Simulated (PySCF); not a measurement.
# C₅H₈OS: runs on many settings, part 2 of 2

PySCF 2.14.0. Atoms count from 0. Earlier steps stand in the parts before.

## (5) Excited states and response: wB97X/3-21G

Job settings and geometry (Å):

```
{"job": {"kind": "uv", "xc": "wB97X", "basis": "3-21G", "nstates": 25, "ntriplets": 2, "tda": true, "scf": {"damp": 0.3, "conv": 1e-08}}, "charge": 0, "multiplicity": 1}
C      1.893301    -0.212333    -0.401201
C      0.616872    -0.225723     0.411119
C     -0.552045    -0.937139    -0.263026
C     -1.803900    -0.234655     0.150315
C     -1.656490     0.965210     0.676116
S      0.065970     1.542127     0.719982
O      0.261257     2.282509    -0.530541
H      1.755126     0.433415    -1.267746
H      2.721404     0.179170     0.185422
H      2.149580    -1.213391    -0.743626
H      0.776668    -0.626617     1.414226
H     -0.582168    -1.995788     0.002938
H     -0.456461    -0.871703    -1.351685
H     -2.759032    -0.711789    -0.015780
H     -2.434495     1.634696     0.991577
```

With the program's defaults for keys left out, this is: TDA wB97X/3-21G, vertical, gas phase, core orbitals frozen in the response.

The log of the run:

```text
damping 0.30 in the first 6 cycles
final grid: 121976 points
cycle   1  E = -664.9025063541  dE =  1.419e+00  |g| = 8.863e-01  |ddm| = 4.069e+00
cycle   2  E = -664.9904479129  dE = -8.794e-02  |g| = 7.029e-01  |ddm| = 2.537e+00
cycle   3  E = -665.0388626715  dE = -4.841e-02  |g| = 4.886e-01  |ddm| = 1.708e+00
cycle   4  E = -665.0627533810  dE = -2.389e-02  |g| = 3.346e-01  |ddm| = 1.181e+00
cycle   5  E = -665.0741354644  dE = -1.138e-02  |g| = 2.255e-01  |ddm| = 8.093e-01
cycle   6  E = -665.0645111377  dE =  9.624e-03  |g| = 3.195e-01  |ddm| = 7.867e-01
cycle   7  E = -665.0507742147  dE =  1.374e-02  |g| = 4.289e-01  |ddm| = 1.043e+00
cycle   8  E = -665.0833531966  dE = -3.258e-02  |g| = 8.908e-03  |ddm| = 5.475e-01
cycle   9  E = -665.0833727260  dE = -1.953e-05  |g| = 1.680e-03  |ddm| = 1.609e-02
cycle  10  E = -665.0833737801  dE = -1.054e-06  |g| = 8.492e-04  |ddm| = 4.206e-03
cycle  11  E = -665.0833740875  dE = -3.074e-07  |g| = 2.556e-04  |ddm| = 2.066e-03
cycle  12  E = -665.0833741244  dE = -3.683e-08  |g| = 6.166e-05  |ddm| = 8.676e-04
cycle  13  E = -665.0833741268  dE = -2.420e-09  |g| = 1.601e-05  |ddm| = 2.278e-04
converged SCF energy = -665.0833741268

Static polarisability (au): isotropic 61.103, principal 44.984 66.620 71.705

Singlet excitations
state   eV       nm        f      main configurations
  1   4.9270    251.6   0.00055   H->L 0.92
  2   5.6570    219.2   0.03650   H->L+1 0.95
  3   5.8423    212.2   0.00154   H-1->L 0.90
  4   6.9905    177.4   0.00175   H-1->L+1 0.49, H->L+2 0.42
  5   7.7213    160.6   0.09478   H-2->L 0.55, H->L+2 0.15
  6   8.1297    152.5   0.04088   H->L+4 0.25, H-1->L+2 0.21, H->L+5 0.14
  7   8.2804    149.7   0.01592   H-2->L+1 0.59, H->L+4 0.11, H-1->L+2 0.08
  8   8.3457    148.6   0.07341   H-1->L+2 0.42, H-2->L+1 0.22, H-2->L 0.13
  9   8.7657    141.4   0.20821   H->L+2 0.17, H-1->L+1 0.14, H-3->L 0.13
 10   9.0438    137.1   0.01367   H-4->L 0.47, H-3->L 0.14, H-7->L 0.10
 11   9.3486    132.6   0.06208   H->L+3 0.32, H-1->L+4 0.17, H-1->L+5 0.17
 12   9.4781    130.8   0.06706   H->L+3 0.39, H-1->L+4 0.16, H-2->L+2 0.09
 13   9.6981    127.8   0.00754   H-8->L 0.26, H-7->L 0.20, H-3->L 0.20
 14   9.8464    125.9   0.13094   H-2->L+2 0.52, H-3->L+1 0.11
 15  10.0156    123.8   0.00901   H-5->L 0.17, H-3->L 0.16, H->L+5 0.13
 16  10.0972    122.8   0.03296   H-3->L+1 0.16, H-3->L 0.11, H->L+5 0.10
 17  10.1376    122.3   0.03132   H-3->L+1 0.35, H->L+5 0.11
 18  10.1733    121.9   0.00148   H-7->L 0.25, H-5->L 0.25, H-4->L 0.17
 19  10.3237    120.1   0.00335   H-1->L+3 0.59, H->L+6 0.18
 20  10.5133    117.9   0.00989   H->L+6 0.36, H-6->L 0.11, H-1->L+3 0.09
 21  10.6365    116.6   0.00699   H-8->L 0.29, H-2->L+3 0.14, H-9->L 0.10
 22  10.7093    115.8   0.04614   H-6->L 0.27, H-2->L+3 0.10, H->L+6 0.10
 23  10.7539    115.3   0.02512   H-2->L+3 0.25, H-8->L 0.11, H-7->L 0.10
 24  10.8388    114.4   0.00683   H-4->L+1 0.29, H-5->L+1 0.27, H-3->L+1 0.12
 25  10.9159    113.6   0.03571   H->L+7 0.21, H-5->L+1 0.14, H-1->L+5 0.10

Triplet excitations (Tamm-Dancoff, eV): 4.5727 4.5920
```

Wall time 21 s (1 thread of Arm Neoverse N1, shared host); peak memory 0.57 GiB.

Key values: HOMO -8.03 eV, LUMO 2.18 eV; lowest singlet 4.93 eV.

## (6) Indirect couplings: PBE0/def2-SVPD

Settings changed since step 5:

```diff
@@ -1,2 +1,2 @@
-{"job": {"kind": "uv", "xc": "wB97X", "basis": "3-21G", "nstates": 25, "ntriplets": 2, "tda": true, "scf": {"damp": 0.3, "conv": 1e-08}}, "charge": 0, "multiplicity": 1}
+{"job": {"kind": "j", "xc": "PBE0", "basis": "def2-SVPD", "scf": {"aux": "def2-universal-jkfit"}}, "charge": 0, "multiplicity": 1}
 C      1.893301    -0.212333    -0.401201
```

With the program's defaults for keys left out, this is: PBE0/def2-SVPD indirect spin-spin coupling, non-relativistic, gas phase.

The log of the run:

```text
final grid: 121976 points
cycle   1  E = -667.7893795386  dE =  1.207e+00  |g| = 8.462e-01  |ddm| = 6.280e+00
cycle   2  E = -667.0107907680  dE =  7.786e-01  |g| = 2.074e+00  |ddm| = 4.499e+00
cycle   3  E = -667.9316707831  dE = -9.209e-01  |g| = 2.066e-01  |ddm| = 3.673e+00
cycle   4  E = -667.9402805349  dE = -8.610e-03  |g| = 1.072e-01  |ddm| = 6.643e-01
cycle   5  E = -667.9432250879  dE = -2.945e-03  |g| = 1.994e-02  |ddm| = 2.973e-01
cycle   6  E = -667.9433227428  dE = -9.765e-05  |g| = 6.085e-03  |ddm| = 6.372e-02
cycle   7  E = -667.9433310600  dE = -8.317e-06  |g| = 2.354e-03  |ddm| = 1.674e-02
cycle   8  E = -667.9433324102  dE = -1.350e-06  |g| = 6.522e-04  |ddm| = 5.290e-03
cycle   9  E = -667.9433325155  dE = -1.054e-07  |g| = 1.662e-04  |ddm| = 1.787e-03
cycle  10  E = -667.9433325226  dE = -7.024e-09  |g| = 4.917e-05  |ddm| = 4.595e-04
cycle  11  E = -667.9433325231  dE = -5.653e-10  |g| = 1.706e-05  |ddm| = 1.293e-04
converged SCF energy = -667.9433325231

Indirect spin-spin couplings (Hz)
  i      j    bonds     total        FC       PSO       DSO        SD
  0 C    1 C    1     84.144    84.598    -0.707     0.253         -
  0 C    2 C    2      0.427     0.545    -0.146     0.028         -
  0 C    3 C    3      6.555     6.575     0.036    -0.056         -
  0 C    4 C    3      1.319     1.385     0.003    -0.070         -
  0 C    5 S    2      1.072     1.151    -0.088     0.009         -
  0 C    6 O    3     -2.176    -2.217     0.055    -0.014         -
  0 C    7 H    1    161.747   160.161     0.757     0.829         -
  0 C    8 H    1    157.185   155.437     0.985     0.762         -
  0 C    9 H    1    163.004   161.255     0.998     0.751         -
  0 C   10 H    2     -6.521    -6.485     0.059    -0.095         -
  0 C   11 H    3      0.250     0.273     0.104    -0.126         -
  0 C   12 H    3      4.466     4.359    -0.100     0.208         -
  1 C    2 C    1     78.365    78.740    -0.663     0.288         -
  1 C    3 C    2     -1.660    -1.499    -0.223     0.062         -
  1 C    4 C    2      6.810     6.922    -0.170     0.057         -
  1 C    5 S    1    -12.621   -12.402    -0.282     0.063         -
  1 C    6 O    2    -11.293   -10.840    -0.469     0.016         -
  1 C    7 H    2    -10.316   -10.464     0.061     0.087         -
  1 C    8 H    2     -7.325    -7.298    -0.032     0.005         -
  1 C    9 H    2     -5.911    -6.021     0.125    -0.015         -
  1 C   10 H    1    180.306   178.639     0.418     1.249         -
  1 C   11 H    2     -5.282    -5.347     0.044     0.021         -
  1 C   12 H    2     -8.336    -8.374    -0.041     0.079         -
  1 C   13 H    3      8.280     8.392     0.261    -0.374         -
  1 C   14 H    3      5.509     5.726     0.200    -0.418         -
  2 C    3 C    1     91.043    92.079    -1.290     0.254         -
  2 C    4 C    2     -0.565    -0.364    -0.215     0.015         -
  2 C    5 S    2     -1.146    -0.661    -0.495     0.009         -
  2 C    6 O    3      0.555     0.407     0.135     0.013         -
  2 C    7 H    3      2.487     2.461    -0.046     0.072         -
  2 C    8 H    3     12.042    12.133     0.278    -0.370         -
  2 C    9 H    3      3.247     3.165    -0.051     0.133         -
  2 C   10 H    2     -5.455    -5.418    -0.058     0.021         -
  2 C   11 H    1    169.810   168.098     0.730     0.982         -
  2 C   12 H    1    162.014   160.315     0.657     1.043         -
  2 C   13 H    2      4.036     4.250     0.006    -0.220         -
  2 C   14 H    3     11.416    11.593     0.299    -0.476         -
  3 C    4 C    1    185.978   194.285    -8.539     0.233         -
  3 C    5 S    2     -0.586    -0.418    -0.171     0.003         -
  3 C    6 O    3     -1.616    -1.739     0.096     0.027         -
  3 C    7 H    4     -0.348    -0.266     0.055    -0.136         -
  3 C    8 H    4      0.925     1.039     0.222    -0.336         -
  3 C    9 H    4     -0.356    -0.291     0.166    -0.232         -
  3 C   10 H    3      0.643     0.686    -0.003    -0.041         -
  3 C   11 H    2    -11.627   -11.492    -0.070    -0.065         -
  3 C   12 H    2    -15.788   -15.825     0.020     0.017         -
  3 C   13 H    1    205.959   205.341    -0.298     0.915         -
  3 C   14 H    2     -0.559     1.003    -1.094    -0.469         -
  4 C    5 S    1    -19.416   -18.655    -0.820     0.059         -
  4 C    6 O    2    -10.872   -11.498     0.610     0.016         -
  4 C    7 H    4     -0.272    -0.107     0.037    -0.202         -
  4 C    8 H    4     -0.515    -0.312     0.141    -0.344         -
  4 C   10 H    3     -0.618    -0.541    -0.043    -0.034         -
  4 C   11 H    3     11.294    11.471     0.219    -0.396         -
  4 C   12 H    3     11.675    11.894    -0.008    -0.210         -
  4 C   13 H    2     -3.029    -1.477    -1.129    -0.423         -
  4 C   14 H    1    229.184   228.627    -0.447     1.004         -
  5 S    7 H    3      1.467     1.450    -0.016     0.033         -
  5 S    8 H    3      0.132     0.113    -0.004     0.023         -
  5 S    9 H    3      3.448     3.472     0.076    -0.100         -
  5 S   10 H    2      4.294     4.386    -0.131     0.040         -
  5 S   11 H    3      1.757     1.864    -0.007    -0.100         -
  5 S   12 H    3      0.502     0.698    -0.165    -0.031         -
  5 S   13 H    3      1.196     1.256     0.061    -0.121         -
  5 S   14 H    2      6.333     6.560    -0.192    -0.034         -
  6 O    7 H    4     -0.285    -0.095     0.098    -0.288         -
  6 O    9 H    4     -0.777    -0.794    -0.133     0.150         -
  6 O   10 H    3     -0.060    -0.593     0.192     0.341         -
  6 O   11 H    4     -0.316    -0.482    -0.057     0.223         -
  6 O   12 H    4     -1.131    -1.098     0.021    -0.053         -
  6 O   13 H    4     -0.181    -0.216    -0.150     0.185         -
  6 O   14 H    3      0.352     0.363    -0.146     0.135         -
  7 H    8 H    2    -14.480   -14.239     1.856    -2.097         -
  7 H    9 H    2    -14.359   -14.034     1.934    -2.259         -
  7 H   10 H    3      9.748    10.404     1.838    -2.494         -
  7 H   11 H    4     -0.498    -0.215     0.904    -1.187         -
  7 H   12 H    4      0.350    -0.190    -1.074     1.614         -
  7 H   13 H    5     -0.257     0.049     0.743    -1.049         -
  7 H   14 H    5     -0.304     0.252     0.758    -1.314         -
  8 H    9 H    2    -14.115   -13.751     2.076    -2.440         -
  8 H   10 H    3      3.996     3.760     0.048     0.188         -
  8 H   11 H    4     -0.736    -0.410     1.015    -1.340         -
  8 H   13 H    5      0.193     0.606     1.006    -1.419         -
  8 H   14 H    5     -0.528     0.066     0.841    -1.435         -
  9 H   10 H    3      1.902     1.979     0.605    -0.682         -
  9 H   12 H    4      0.242    -0.059    -0.523     0.825         -
  9 H   13 H    5     -0.190     0.057     0.762    -1.009         -
  9 H   14 H    5      0.745     1.242     0.945    -1.442         -
 10 H   11 H    3      5.168     4.842    -0.178     0.505         -
 10 H   12 H    3      5.728     6.379     1.723    -2.375         -
 10 H   13 H    4     -0.881    -0.527     0.953    -1.307         -
 10 H   14 H    4     -0.806    -0.264     0.863    -1.405         -
 11 H   12 H    2    -17.206   -17.001     1.662    -1.866         -
 11 H   13 H    3      3.540     3.514     0.345    -0.320         -
 11 H   14 H    4     -2.430    -1.888     1.273    -1.815         -
 12 H   13 H    3      2.521     2.688     0.719    -0.885         -
 12 H   14 H    4     -4.245    -3.716     1.117    -1.646         -
 13 H   14 H    3      6.139     6.483     0.474    -0.819         -
```

It took 66 s on 1 thread of Arm Neoverse N1, shared host; peak memory 1 GiB.

The basis is not made for couplings: without tight functions at the nuclei these values are rough.

In short: J(C4,H14) 229.2 Hz, J(C3,H13) 206.0 Hz, J(C3,C4) 186.0 Hz (means over like pairs).

## (7) Side by side: electronic excitations

Excitations and ground-state properties, with basis size and wall time:

| run | lowest singlet (eV) | brightest (eV) | f | gap (eV) | α (Å³) | μ (D) | functions | time |
| --- | --- | --- | --- | --- | --- | --- | --- | --- |
| PBE0/def2-SVPD in methanol | 4.80 | 6.58 | 0.196 | 6.27 | 16.31 | 5.90 | 214 | 94 s |
| wB97X/3-21G | 4.93 | 8.77 | 0.208 | 10.21 | 9.05 | 4.10 | 83 | 21 s |

## (8) Run by run: spin-spin couplings

Couplings (Hz), each a mean over the pairs like the one named, with basis size and wall time:

| run | C4–H14 | C3–H13 | C1–H10 | C2–H11 | C2–H12 | C0–H7 | C3–C4 | functions | time |
| --- | --- | --- | --- | --- | --- | --- | --- | --- | --- |
| BHandHLYP/MINI in acetonitrile | 102.6 | 96.7 | 86.8 | 80.5 | 77.5 | 76.2 | 49.2 | 47 | 12 s |
| PBE0/def2-SVPD | 229.2 | 206.0 | 180.3 | 169.8 | 162.0 | 160.6 | 186.0 | 214 | 66 s |

## (9) Results

This closing draws on all 2 parts.

```
                                       quantity                                                                                      value
                lowest singlet (PBE0/def2-SVPD)                                                                4.80 eV (258 nm), f = 0.003
       brightest single state of those computed                                                                state 5, 6.58 eV, f = 0.196
                                 lowest triplet                                                                                    4.32 eV
shieldings of C, H (PBE0/6-311G**, cyclohexane)  C3 40.1, C4 45.2, C1 129.1, C2 145.1, C0 178.6, H13 25.0, H14 25.1, H12 29.1 ppm and more
 largest coupling of the table (BHandHLYP/MINI)                                                                   1J(C,H) C4–H14, 102.6 Hz
                    range of the lowest singlet                                                                            4.80 to 4.93 eV
       range of J(C4,H14), mean over like pairs                                                                          102.6 to 229.2 Hz
                  property runs in this session                                            5, of which 0 failed and 1 gave unsound results
```

**Reading.** Single values in the summary come from the first run of each kind that ended normally (PBE0/def2-SVPD; PBE0/6-311G**; BHandHLYP/MINI), which need not be the best level. A minimal basis gives no usable values, so read them as a test of settings alone. The lowest singlet, at 4.80 eV, is HOMO→LUMO 0.98 and is weak; of the 25 states computed, the strongest absorption comes from state 5 at 6.58 eV. The lowest triplet lies 0.48 eV below the lowest singlet (triplets in Tamm-Dancoff, singlets in full TDDFT). At PBE0/6-311G**: Shielding is most anisotropic at O6 (span 470 ppm, paramagnetic term -115 ppm). In the run at BHandHLYP/MINI, the largest coupling of the table is C4–H14, 102.6 Hz, of which the Fermi-contact term gives 102.4 Hz. Couplings across rotatable bonds belong to this one conformer; where others are populated, the observed values are averages. The lowest singlet runs from 4.80 eV (PBE0/def2-SVPD in methanol) to 4.93 eV (wB97X/3-21G), while the orbital gap spans 6.27 to 10.21 eV. The lowest state need not be the same one in every run. The runs solved for a few states only, so the brightest column depends on that window. The coupling C4–H14, as a mean over pairs of its kind, runs from 102.6 Hz (BHandHLYP/MINI in acetonitrile) to 229.2 Hz (PBE0/def2-SVPD). Couplings from bases without tight functions are rough.
